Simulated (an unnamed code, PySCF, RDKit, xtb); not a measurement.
# C5H6O2S2: which of the isomers drawn lies lowest?, part 3 of 3

A sample of isomers of C5H6O2S2 is drawn. Aim: find which of them has the lowest free energy at 298.15 K, then its properties. The sample is small against all isomers, and the most stable one of this formula need not be in it.

xtb, the unnamed code and PySCF; isolated molecules. Earlier steps stand in the parts before.

## (15) NMR shieldings (GIAO PBE0/pcSseg-1)

An in-house driver calls PySCF's response routines at GIAO PBE0/pcSseg-1; it has no typed input.

Standard output:

```text
coarse grid: 14576 points
cycle   1  E = -1139.9640550736  dE =  1.490e+00  |g| = 9.393e-01  |ddm| = 3.906e+00
cycle   2  E = -1139.1387368169  dE =  8.253e-01  |g| = 2.233e+00  |ddm| = 3.010e+00
cycle   3  E = -1140.1238370366  dE = -9.851e-01  |g| = 2.345e-01  |ddm| = 2.497e+00
cycle   4  E = -1140.1319111138  dE = -8.074e-03  |g| = 1.452e-01  |ddm| = 3.737e-01
cycle   5  E = -1140.1360821492  dE = -4.171e-03  |g| = 2.576e-02  |ddm| = 1.534e-01
cycle   6  E = -1140.1362247018  dE = -1.426e-04  |g| = 1.114e-02  |ddm| = 3.833e-02
cycle   7  E = -1140.1362571023  dE = -3.240e-05  |g| = 3.258e-03  |ddm| = 1.461e-02
cycle   8  E = -1140.1362590272  dE = -1.925e-06  |g| = 1.066e-03  |ddm| = 3.521e-03
final grid: 134184 points
cycle   9  E = -1140.2165739422  dE = -5.655e-06  |g| = 1.574e-02  |ddm| = 3.060e-02
cycle  10  E = -1140.2164749141  dE =  9.903e-05  |g| = 2.756e-02  |ddm| = 3.470e-02
cycle  11  E = -1140.2166180722  dE = -1.432e-04  |g| = 4.324e-03  |ddm| = 2.541e-02
cycle  12  E = -1140.2166220735  dE = -4.001e-06  |g| = 5.360e-04  |ddm| = 4.203e-03
cycle  13  E = -1140.2166221295  dE = -5.601e-08  |g| = 1.563e-04  |ddm| = 6.896e-04
cycle  14  E = -1140.2166221338  dE = -4.296e-09  |g| = 6.587e-05  |ddm| = 2.197e-04
cycle  15  E = -1140.2166221348  dE = -1.012e-09  |g| = 2.358e-05  |ddm| = 9.713e-05
cycle  16  E = -1140.2166221350  dE = -1.432e-10  |g| = 4.208e-06  |ddm| = 2.500e-05
converged SCF energy = -1140.2166221350

GIAO shielding tensors (ppm)
atom      isotropic    diamagn.    paramagn.     s11        s22        s33       span
  0 C      119.918     240.949    -121.031     90.285     91.995    177.475     87.189
  1 C       32.042     253.144    -221.102    -40.660     61.168     75.617    116.277
  2 C       -5.604     258.894    -264.499    -95.810     38.269     40.728    136.539
  3 C       65.404     259.822    -194.417    -11.078     95.062    112.230    123.308
  4 C      170.247     246.920     -76.673    150.667    175.376    184.699     34.032
  5 O      235.867     402.383    -166.515    137.959    269.506    300.135    162.176
  6 O     -208.593     385.492    -594.084   -609.186   -305.480    288.888    898.075
  7 S      258.966    1053.972    -795.006     -4.630    363.770    417.760    422.390
  8 S      232.439    1054.692    -822.253    -10.115    266.832    440.602    450.717
  9 H       27.327      25.645       1.682     22.881     26.266     32.832      9.951
 10 H       27.154      27.080       0.075     23.357     24.752     33.354      9.997
 11 H       27.632      26.630       1.001     24.453     25.076     33.366      8.914
 12 H       29.266      28.558       0.709     24.435     27.072     36.292     11.857
 13 H       28.214      31.026      -2.812     22.678     29.014     32.950     10.273
 14 H       29.232      29.806      -0.574     24.389     26.743     36.563     12.174
```

Isotropic shieldings, averaged over atoms that the bond graph makes equivalent (absolute, not shifts):

| atoms | shielding (ppm) |
| --- | --- |
| C1 | 119.9 |
| C2 | 32.0 |
| C3 | -5.6 |
| C4 | 65.4 |
| C5 | 170.2 |
| O6 | 235.9 |
| O7 | -208.6 |
| S8 | 259.0 |
| S9 | 232.4 |
| H10, H11, H12 | 27.37 |
| H13, H14, H15 | 28.90 |

## (16) The cation at the same geometry (PBE0/def2-SVPD)

File input.yaml:

```yaml
crystal:
  periodic: [false, false, false]
  atoms:
    - {symbol: C, position_ang: [-1.591876, -1.277489, 3.143234]}
    - {symbol: C, position_ang: [0.383649, -0.993579, 1.863907]}
    - {symbol: C, position_ang: [2.980189, -1.493929, 2.254801]}
    - {symbol: C, position_ang: [1.025603, -0.077312, 1.080769]}
    - {symbol: C, position_ang: [0.341298, 0.937617, 0.215857]}
    - {symbol: O, position_ang: [-0.964733, -1.121974, 1.870775]}
    - {symbol: O, position_ang: [4.043388, -1.930031, 2.625377]}
    - {symbol: S, position_ang: [1.374195, -2.128113, 2.816369]}
    - {symbol: S, position_ang: [2.785103, -0.145297, 1.079175]}
    - {symbol: H, position_ang: [-1.258514, -2.212737, 3.646137]}
    - {symbol: H, position_ang: [-2.678755, -1.339817, 2.951603]}
    - {symbol: H, position_ang: [-1.378261, -0.413803, 3.809989]}
    - {symbol: H, position_ang: [0.691774, 1.966782, 0.439421]}
    - {symbol: H, position_ang: [-0.749721, 0.888638, 0.388697]}
    - {symbol: H, position_ang: [0.528659, 0.750020, -0.862644]}
basis:
  gaussian:
    orbitals: def2-SVPD
total_charge: 1
magnetization:
  spin_polarized: true
  initial_magnetization: 1
hamiltonian:
  xc: pbe0
```

The run is started by

```sh
$ dft run input.yaml --threads 4 --pin off --max-ram 7830MiB --events-out events.jsonl --progress --plain --runs-dir runs
```

Standard output, cut to the lines that bear on the results:

```text
Warning: RAYON_NUM_THREADS=4 ignored (pool sized by the plan → 4); use --threads N
[... 2 set-up lines as earlier in the session ...]
[...]
2149 factors; their error is unknown
[...]
mean field -31007.99501751 eV, -1139.5227989197 hartree, gradient 2.0e-5 eV, S^2 0.757208; 0 other end points of the search recorded, 0 dependent functions left out
reference -31007.99507030 eV, -1139.5228008594 hartree; 42, 41 occupied and 206, 207 virtual orbitals, 2149 factors
Total energy: -31007.99507030 eV, -1139.5228008594 hartree
```

Run time: 19 s. Hardware: 4 threads of Arm Neoverse V1, shared host; peak memory 1.4 GiB.

Difference from the parent: 8.15 eV.

## (17) The anion at the same geometry (PBE0/def2-SVPD)

input.yaml: that of step 16 with these lines changed.

```diff
@@ -21,3 +21,3 @@
     orbitals: def2-SVPD
-total_charge: 1
+total_charge: -1
 magnetization:
@@ -26,2 +26,4 @@
 hamiltonian:
-  xc: pbe0
+  xc: {name: PBE0}
+scf:
+  lower_state_search: "off"
```

The run is started by

```sh
$ dft run input.yaml --threads 4 --pin off --max-ram 7830MiB --events-out events.jsonl --progress --plain --runs-dir runs
```

Standard output, cut to the lines that bear on the results:

```text
Warning: RAYON_NUM_THREADS=4 ignored (pool sized by the plan → 4); use --threads N
[... 2 set-up lines as earlier in the session ...]
[...]
2149 factors; their error is unknown
[...]
mean field -31015.55288909 eV, -1139.8005455771 hartree, gradient 1.5e-6 eV, S^2 0.754408; 0 other end points of the search recorded, 0 dependent functions left out
reference -31015.55293978 eV, -1139.8005474400 hartree; 43, 42 occupied and 205, 206 virtual orbitals, 2149 factors
Total energy: -31015.55293978 eV, -1139.8005474400 hartree
Checks for a lower state left out: stability, starts, cluster_reference, orbital_swaps, neighbouring_geometries, increment
```

Run time: 24 s. Hardware: 4 threads of Arm Neoverse V1, shared host; peak memory 1.4 GiB.

Parent less the species with the added electron: -0.60 eV. The extra electron isn't bound at this geometry, so the number measures the basis, not the molecule.

## (18) The triplet at the same geometry (PBE0/def2-SVPD)

File input.yaml:

```yaml
basis:
  gaussian: {orbitals: def2-SVPD}
crystal:
  periodic: [false, false, false]
  atoms:
    - symbol: C
      position_ang: [-1.591876, -1.277489, 3.143234]
    - symbol: C
      position_ang: [0.383649, -0.993579, 1.863907]
    - symbol: C
      position_ang: [2.980189, -1.493929, 2.254801]
    - symbol: C
      position_ang: [1.025603, -0.077312, 1.080769]
    - symbol: C
      position_ang: [0.341298, 0.937617, 0.215857]
    - symbol: O
      position_ang: [-0.964733, -1.121974, 1.870775]
    - symbol: O
      position_ang: [4.043388, -1.930031, 2.625377]
    - symbol: S
      position_ang: [1.374195, -2.128113, 2.816369]
    - symbol: S
      position_ang: [2.785103, -0.145297, 1.079175]
    - symbol: H
      position_ang: [-1.258514, -2.212737, 3.646137]
    - symbol: H
      position_ang: [-2.678755, -1.339817, 2.951603]
    - symbol: H
      position_ang: [-1.378261, -0.413803, 3.809989]
    - symbol: H
      position_ang: [0.691774, 1.966782, 0.439421]
    - symbol: H
      position_ang: [-0.749721, 0.888638, 0.388697]
    - symbol: H
      position_ang: [0.528659, 0.750020, -0.862644]
magnetization: {spin_polarized: true, initial_magnetization: 2}
hamiltonian: {xc: pbe0}
```

The run is started by

```sh
$ dft run input.yaml --threads 4 --pin off --max-ram 7830MiB --events-out events.jsonl --progress --plain --runs-dir runs
```

Standard output, cut to the lines that bear on the results:

```text
Warning: RAYON_NUM_THREADS=4 ignored (pool sized by the plan → 4); use --threads N
[... 2 set-up lines as earlier in the session ...]
[...]
2149 factors; their error is unknown
[...]
mean field -31012.56075637 eV, -1139.6905867280 hartree, gradient 4.6e-6 eV, S^2 2.012084; 14 other end points of the search recorded, 0 dependent functions left out
reference -31012.56080722 eV, -1139.6905885968 hartree; 43, 41 occupied and 205, 207 virtual orbitals, 2149 factors
Total energy: -31012.56080722 eV, -1139.6905885968 hartree
```

It took 95 s on 4 threads of Arm Neoverse V1, shared host; peak memory 1.6 GiB.

It lies 3.59 eV above the singlet.

## (19) Outcome

The summary covers parts 1 to 3.

| quantity | value |
| --- | --- |
| lowest structure found | COc1sc(=O)sc1C, singlet |
| next finalist | CSC(=C=S)CC(=O)O, singlet, 2.2 kcal/mol higher in G |
| share at equilibrium, among the finalists | 97.6 % |
| funnel | 24 starts, 23 minima at GFN2-xTB, 11 screening runs, 3 relaxed, 3 ranked |
| dipole moment (PBE0/def2-SVPD) | 4.53 D |
| HOMO energy (PBE0/def2-SVPD) | -6.40 eV |
| LUMO energy (PBE0/def2-SVPD) | -1.00 eV |
| HOMO–LUMO gap (PBE0/def2-SVPD) | 5.40 eV |
| lowest excitation (TD-PBE0/def2-SVPD) | 4.03 eV (f = 0.001) |
| strongest of the states computed, same level | 5.34 eV (f = 0.081) |
| lowest triplet excitation, same level, Tamm-Dancoff | 3.57 eV |
| vertical ionisation energy | 8.15 eV |
| vertical electron affinity | -0.60 eV (unbound: the value depends on the basis) |
| vertical triplet less singlet | +3.59 eV |

What this shows: The search ends on `COc1sc(=O)sc1C`. The margin, 2.2 kcal/mol, is modest. GFN2-xTB, HF/STO-3G, r2SCAN-D4/def2-SVP, PBE-D3(BJ)/def2-SVP and MP2/def2-SVP already put its bonding pattern lowest among the structures in one piece; HF/def2-SVP favours the singlet CSC(=C=S)CC(=O)O. The search is not exhaustive (a finite list of starts, one conformer a finalist), so a lower isomer can't be ruled out. Only 12 drawn patterns were tried, so whole families of isomers are missing, and the result ranks this sample alone. The lowest isomer need not be the one that is made and kept in a bottle, which depends on barriers.
